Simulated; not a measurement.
# Alloy of GaAs and AlAs (26 of 32 Ga sites exchanged), 64 atoms

How does this alloy cell relax, and what gap do PBEsol and HSE06 give?

Method: density functional theory, PAW datasets, plane waves.

## 1. Starting point

64 atoms (26 Al, 6 Ga, 32 As); a = 11.343 Å, b = 11.343 Å, c = 11.343 Å, α = 90.00°, β = 90.00°, γ = 90.00°. All atoms were shaken off their sites by about 0.02 Å along each axis; atoms next to an added one may be pushed further to make room.

The runs, in order: (2) PBEsol cell relaxation at the single k point (¼, ¼, ¼), on 1 × NVIDIA GB200 with 8 threads of Arm Neoverse-V2; (3) HSE06 single point at the Γ point alone, on 1 × NVIDIA GB200 with 8 threads of Arm Neoverse-V2.

## 2. Relaxing cell and atoms with PBEsol

The input, in.yaml:

```yaml
crystal:
  lattice:
    - [11.342840, 0.000000, 0.000000]
    - [0.000000, 11.342840, 0.000000]
    - [0.000000, 0.000000, 11.342840]
  atoms:
    - { symbol: Al, position: [0.998718, 0.999469, 0.000194] }
    - { symbol: Al, position: [0.998768, 0.998287, 0.498412] }
    - { symbol: Al, position: [0.997451, 0.500183, 0.501164] }
    - { symbol: Al, position: [0.499872, 0.998764, 0.003855] }
    - { symbol: Al, position: [0.499662, 0.999856, 0.500207] }
    - { symbol: Al, position: [0.501872, 0.499741, 0.999982] }
    - { symbol: Al, position: [0.500771, 0.501287, 0.501112] }
    - { symbol: Al, position: [0.250226, 0.247634, 0.001042] }
    - { symbol: Al, position: [0.250858, 0.249448, 0.499688] }
    - { symbol: Al, position: [0.252044, 0.753355, 0.999679] }
    - { symbol: Al, position: [0.249949, 0.750024, 0.498492] }
    - { symbol: Al, position: [0.749909, 0.251886, 0.996766] }
    - { symbol: Al, position: [0.754032, 0.251007, 0.501160] }
    - { symbol: Al, position: [0.750324, 0.749125, 0.999384] }
    - { symbol: Al, position: [0.751908, 0.749164, 0.500349] }
    - { symbol: Al, position: [0.248036, 0.000705, 0.247038] }
    - { symbol: Al, position: [0.246453, 0.002653, 0.751367] }
    - { symbol: Al, position: [0.748653, 0.998809, 0.748986] }
    - { symbol: Al, position: [0.749594, 0.499576, 0.750646] }
    - { symbol: Al, position: [0.000027, 0.250900, 0.251471] }
    - { symbol: Al, position: [0.999970, 0.252473, 0.749033] }
    - { symbol: Al, position: [0.000619, 0.752297, 0.750582] }
    - { symbol: Al, position: [0.499427, 0.250157, 0.246695] }
    - { symbol: Al, position: [0.499987, 0.251450, 0.748736] }
    - { symbol: Al, position: [0.498584, 0.749603, 0.248751] }
    - { symbol: Al, position: [0.500944, 0.749983, 0.752148] }
    - { symbol: Ga, position: [0.000205, 0.497490, 0.999217] }
    - { symbol: Ga, position: [0.250993, 0.501675, 0.250997] }
    - { symbol: Ga, position: [0.251757, 0.498687, 0.750037] }
    - { symbol: Ga, position: [0.749422, 0.998704, 0.248717] }
    - { symbol: Ga, position: [0.751071, 0.498403, 0.250420] }
    - { symbol: Ga, position: [0.001689, 0.751938, 0.249138] }
    - { symbol: As, position: [0.124841, 0.126719, 0.125522] }
    - { symbol: As, position: [0.123666, 0.125175, 0.623322] }
    - { symbol: As, position: [0.123665, 0.626497, 0.122873] }
    - { symbol: As, position: [0.124530, 0.626016, 0.623826] }
    - { symbol: As, position: [0.626882, 0.126583, 0.126519] }
    - { symbol: As, position: [0.625689, 0.127712, 0.627634] }
    - { symbol: As, position: [0.628217, 0.627466, 0.125351] }
    - { symbol: As, position: [0.625392, 0.624831, 0.625032] }
    - { symbol: As, position: [0.375347, 0.376122, 0.123535] }
    - { symbol: As, position: [0.373702, 0.373960, 0.624940] }
    - { symbol: As, position: [0.375117, 0.876531, 0.123935] }
    - { symbol: As, position: [0.374604, 0.874530, 0.626495] }
    - { symbol: As, position: [0.873410, 0.372556, 0.124613] }
    - { symbol: As, position: [0.873446, 0.374280, 0.624562] }
    - { symbol: As, position: [0.874134, 0.875136, 0.124550] }
    - { symbol: As, position: [0.876351, 0.877454, 0.624286] }
    - { symbol: As, position: [0.377669, 0.124901, 0.375139] }
    - { symbol: As, position: [0.376415, 0.126816, 0.875713] }
    - { symbol: As, position: [0.375317, 0.626042, 0.375289] }
    - { symbol: As, position: [0.372688, 0.628157, 0.876540] }
    - { symbol: As, position: [0.871843, 0.123676, 0.372702] }
    - { symbol: As, position: [0.876363, 0.126216, 0.875926] }
    - { symbol: As, position: [0.877721, 0.623924, 0.375756] }
    - { symbol: As, position: [0.872530, 0.623372, 0.875458] }
    - { symbol: As, position: [0.125716, 0.375767, 0.376441] }
    - { symbol: As, position: [0.123749, 0.373034, 0.871501] }
    - { symbol: As, position: [0.126615, 0.876197, 0.375175] }
    - { symbol: As, position: [0.124743, 0.875187, 0.874428] }
    - { symbol: As, position: [0.625010, 0.373878, 0.374691] }
    - { symbol: As, position: [0.623658, 0.376264, 0.875953] }
    - { symbol: As, position: [0.628610, 0.876433, 0.376815] }
    - { symbol: As, position: [0.623704, 0.873169, 0.870214] }
  symmetry: { detect: false }
kpoints:
  mp_grid: { grid: [1, 1, 1], shift: [0.25, 0.25, 0.25] }
hamiltonian:
  xc: pbesol
scf:
  occupations: { method: fermi_dirac, width: 0.01 }
relax:
  f_tol: 0.03
  max_steps: 80
  escape_saddle: false
  adjacent_minimum: "off"
  cell: { fix: [shape] }
output:
  forces: true
  eigenvalues: true
  populations: true
```

On the command line:

```console
$ dft run in.yaml --threads 8 --pin off --max-ram 118750MiB --runs-dir r --events-out ev --progress --plain --backend cuda --devices 0, --max-vram 170GiB
```

The log of this run was not kept. Its report gave:

| item | value |
| --- | --- |
| plane waves | 28425 |
| k points | 1 |
| bands | 382 |
| electrons | 636 |
| SCF iterations of the last step | 5 |
| free energy (eV) | -190140.5097 |
| E at zero smearing (eV) | -190140.5097 |
| Fermi energy (eV) | 7.293 |
| largest force (eV/Å) | 0.014 on atom 23 |
| pressure (GPa) | -0.01 |

It took 3.8 s on 1 × NVIDIA GB200 with 8 threads of Arm Neoverse-V2, shared host; peak host memory 2 GiB.

Step by step (solves on a freshly chosen basis count as rows, and their energies jump a little):

| accepted step | energy change (eV) | largest force component (eV/Å) | SCF cycles | pressure (GPa) |
| --- | --- | --- | --- | --- |
| 1 | 0.000 | 0.773 | 8 | 0.08 |
| 2 | -0.258 | 0.107 | 6 | 0.06 |
| 3 | -0.271 | 0.013 | 5 | -0.01 |
| 4 | -0.271 | 0.013 | 5 | -0.01 |

Largest shifts, less the median shift:

| atom | shift (Å) | dx | dy | dz |
| --- | --- | --- | --- | --- |
| As64 | 0.060 | 0.016 | 0.021 | 0.053 |
| As53 | 0.057 | 0.042 | 0.025 | 0.029 |
| Al13 | 0.053 | -0.050 | -0.007 | -0.017 |
| Al17 | 0.050 | 0.040 | -0.026 | -0.016 |
| As58 | 0.047 | 0.010 | 0.029 | 0.035 |
| Al4 | 0.047 | 0.003 | 0.013 | -0.045 |
| As39 | 0.047 | -0.036 | -0.030 | -0.004 |
| As63 | 0.047 | -0.038 | -0.010 | -0.025 |

|  | before | after | change |
| --- | --- | --- | --- |
| a (Å) | 11.343 | 11.345 | +0.02 % |
| b (Å) | 11.343 | 11.345 | +0.02 % |
| c (Å) | 11.343 | 11.345 | +0.02 % |
| volume (Å³/atom) | 22.803 | 22.815 | +0.05 % |

Bonds in the relaxed cell, counted within a distance cut:

| pair | count | mean (Å) | spread (Å) | least | most |
| --- | --- | --- | --- | --- | --- |
| Al–As | 104 | 2.456 | 0.002 | 2.454 | 2.461 |
| As–Ga | 24 | 2.456 | 0.002 | 2.451 | 2.460 |

Top filled level 6.357 eV, lowest empty level 8.223 eV: 1.87 eV apart at the single k point (¼, ¼, ¼). This point lies off Γ, so the spacing can exceed the gap by much.

## 3. HSE06 single point

The input, in.yaml:

```yaml
crystal:
  lattice:
    - [11.344843, 0.000000, 0.000000]
    - [0.000000, 11.344843, 0.000000]
    - [0.000000, 0.000000, 11.344843]
  atoms:
    - { symbol: Al, position: [0.999883, 0.000106, 0.000106] }
    - { symbol: Al, position: [0.999822, 0.000030, 0.499899] }
    - { symbol: Al, position: [0.000318, 0.499835, 0.499608] }
    - { symbol: Al, position: [0.500090, 0.999850, 0.999828] }
    - { symbol: Al, position: [0.500242, 0.000313, 0.499741] }
    - { symbol: Al, position: [0.499804, 0.499746, 0.999978] }
    - { symbol: Al, position: [0.500144, 0.500061, 0.499752] }
    - { symbol: Al, position: [0.249447, 0.250499, 0.999641] }
    - { symbol: Al, position: [0.249897, 0.250524, 0.499848] }
    - { symbol: Al, position: [0.249644, 0.750276, 0.999630] }
    - { symbol: Al, position: [0.249814, 0.749881, 0.499724] }
    - { symbol: Al, position: [0.749607, 0.250101, 0.999808] }
    - { symbol: Al, position: [0.749636, 0.250355, 0.499626] }
    - { symbol: Al, position: [0.749868, 0.749626, 0.999922] }
    - { symbol: Al, position: [0.750012, 0.750512, 0.499506] }
    - { symbol: Al, position: [0.250247, 0.000615, 0.249738] }
    - { symbol: Al, position: [0.249950, 0.000292, 0.749852] }
    - { symbol: Al, position: [0.749998, 0.000305, 0.749918] }
    - { symbol: Al, position: [0.750013, 0.499974, 0.750024] }
    - { symbol: Al, position: [0.000178, 0.250552, 0.249326] }
    - { symbol: Al, position: [0.999620, 0.250464, 0.749578] }
    - { symbol: Al, position: [0.000072, 0.749860, 0.749966] }
    - { symbol: Al, position: [0.500078, 0.250383, 0.249427] }
    - { symbol: Al, position: [0.499618, 0.250240, 0.749848] }
    - { symbol: Al, position: [0.500380, 0.750349, 0.249339] }
    - { symbol: Al, position: [0.499989, 0.750200, 0.749415] }
    - { symbol: Ga, position: [0.000278, 0.500330, 0.000583] }
    - { symbol: Ga, position: [0.250408, 0.500794, 0.250051] }
    - { symbol: Ga, position: [0.250292, 0.500558, 0.750348] }
    - { symbol: Ga, position: [0.750925, 0.000471, 0.250200] }
    - { symbol: Ga, position: [0.751015, 0.500963, 0.249942] }
    - { symbol: Ga, position: [0.000241, 0.750648, 0.249841] }
    - { symbol: As, position: [0.124995, 0.125314, 0.124767] }
    - { symbol: As, position: [0.125054, 0.125553, 0.624869] }
    - { symbol: As, position: [0.125008, 0.625315, 0.125142] }
    - { symbol: As, position: [0.125117, 0.624979, 0.624914] }
    - { symbol: As, position: [0.625208, 0.124702, 0.125041] }
    - { symbol: As, position: [0.624958, 0.125463, 0.625000] }
    - { symbol: As, position: [0.625070, 0.624775, 0.124893] }
    - { symbol: As, position: [0.625338, 0.625385, 0.624709] }
    - { symbol: As, position: [0.374519, 0.375162, 0.124751] }
    - { symbol: As, position: [0.374901, 0.375393, 0.624930] }
    - { symbol: As, position: [0.374924, 0.875160, 0.124821] }
    - { symbol: As, position: [0.375014, 0.875413, 0.624644] }
    - { symbol: As, position: [0.874700, 0.375188, 0.124580] }
    - { symbol: As, position: [0.874890, 0.375374, 0.624567] }
    - { symbol: As, position: [0.874797, 0.874785, 0.124768] }
    - { symbol: As, position: [0.875086, 0.875173, 0.625068] }
    - { symbol: As, position: [0.375427, 0.125700, 0.375197] }
    - { symbol: As, position: [0.375050, 0.125370, 0.875209] }
    - { symbol: As, position: [0.375724, 0.625758, 0.375078] }
    - { symbol: As, position: [0.375380, 0.625612, 0.875222] }
    - { symbol: As, position: [0.875538, 0.125858, 0.375213] }
    - { symbol: As, position: [0.875167, 0.125399, 0.875168] }
    - { symbol: As, position: [0.875800, 0.625861, 0.374988] }
    - { symbol: As, position: [0.875299, 0.624909, 0.875169] }
    - { symbol: As, position: [0.125381, 0.375437, 0.374459] }
    - { symbol: As, position: [0.124638, 0.375540, 0.874561] }
    - { symbol: As, position: [0.125389, 0.875628, 0.375034] }
    - { symbol: As, position: [0.124771, 0.875346, 0.874864] }
    - { symbol: As, position: [0.625328, 0.375469, 0.374312] }
    - { symbol: As, position: [0.624765, 0.375051, 0.874875] }
    - { symbol: As, position: [0.625234, 0.875550, 0.374527] }
    - { symbol: As, position: [0.625137, 0.875003, 0.874850] }
kpoints:
  mp_grid: { grid: [1, 1, 1] }
hamiltonian:
  xc: hse06
scf:
  occupations: { method: fermi_dirac, width: 0.01 }
output:
  forces: true
  eigenvalues: true
  populations: true
  eigenstates: { kpoints: [[0, 0, 0]], e_range: [-6.0, 6.0], localisation: true }
```

On the command line:

```console
$ dft run in.yaml --threads 8 --pin off --max-ram 118750MiB --runs-dir r --events-out ev --progress --plain --backend cuda --devices 0, --max-vram 170GiB
```

Only the run's report was kept, not its log:

| item | value |
| --- | --- |
| plane waves | 28425 |
| k points | 1 |
| bands | 382 |
| electrons | 636 |
| SCF iterations | 21 |
| outer exchange loops | 2 |
| free energy (eV) | -192150.3361 |
| E at zero smearing (eV) | -192150.3361 |
| Fermi energy (eV) | 7.252 |
| largest force (eV/Å) | 0.074 on atom 37 |

Run time: 22 s. Hardware: 1 × NVIDIA GB200 with 8 threads of Arm Neoverse-V2, shared host; peak host memory 4.5 GiB.

At the Γ point alone the filled levels end at 6.212 eV and the empty ones begin at 8.294 eV, a spacing of 2.08 eV.

The states next to the gap (eigenstates.tsv), from the top filled level:

| level (eV) | spin | filling | atoms sharing it | main element | its share | largest atom |
| --- | --- | --- | --- | --- | --- | --- |
| -0.01 | both | 2.00 | 51.2 | As | 0.75 | – |
| 0.00 | both | 2.00 | 50.9 | As | 0.75 | – |
| 0.00 | both | 2.00 | 51.1 | As | 0.75 | – |
| 2.08 | both | 0.00 | 57.4 | Al | 0.56 | – |
| 2.08 | both | 0.00 | 57.8 | Al | 0.55 | – |
| 2.09 | both | 0.00 | 57.6 | Al | 0.55 | – |
| 2.35 | both | 0.00 | 45.0 | As | 0.44 | – |
| 2.44 | both | 0.00 | 49.9 | As | 0.48 | – |

Forces by HSE06 reach 0.07 eV/Å at most on these atoms (on As37).

## 4. Outcome

```
             level         time   k points  top filled to lowest empty (eV)
PBEsol, relaxation  3.8 s (GPU)  (¼, ¼, ¼)                             1.87
             HSE06   22 s (GPU)          Γ                             2.08
```

```
     quantity                                                                         value
   relaxation                                              4 recorded steps, 0.27 eV gained
largest shift                                                0.06 Å (As64 and others alike)
 relaxed cell  a = 11.345 Å, b = 11.345 Å, c = 11.345 Å, α = 90.00°, β = 90.00°, γ = 90.00°
   mean bonds                                                    Al–As 2.456, As–Ga 2.456 Å
```

**What this shows.** The relaxation lowers the energy by 0.27 eV; the largest shift is 0.06 Å (As64 and others alike), while the volume changes by +0.1 %. Part of this undoes the random shake of the start. The mean lengths differ by only 0.00 Å, over all coordinations together. Rows on different k points differ by sampling as well as by level. No spin–orbit coupling is included; with elements this heavy it would shift the edges. With one k point the spacing samples only the states that fold onto it, so it can exceed the gap over the zone.
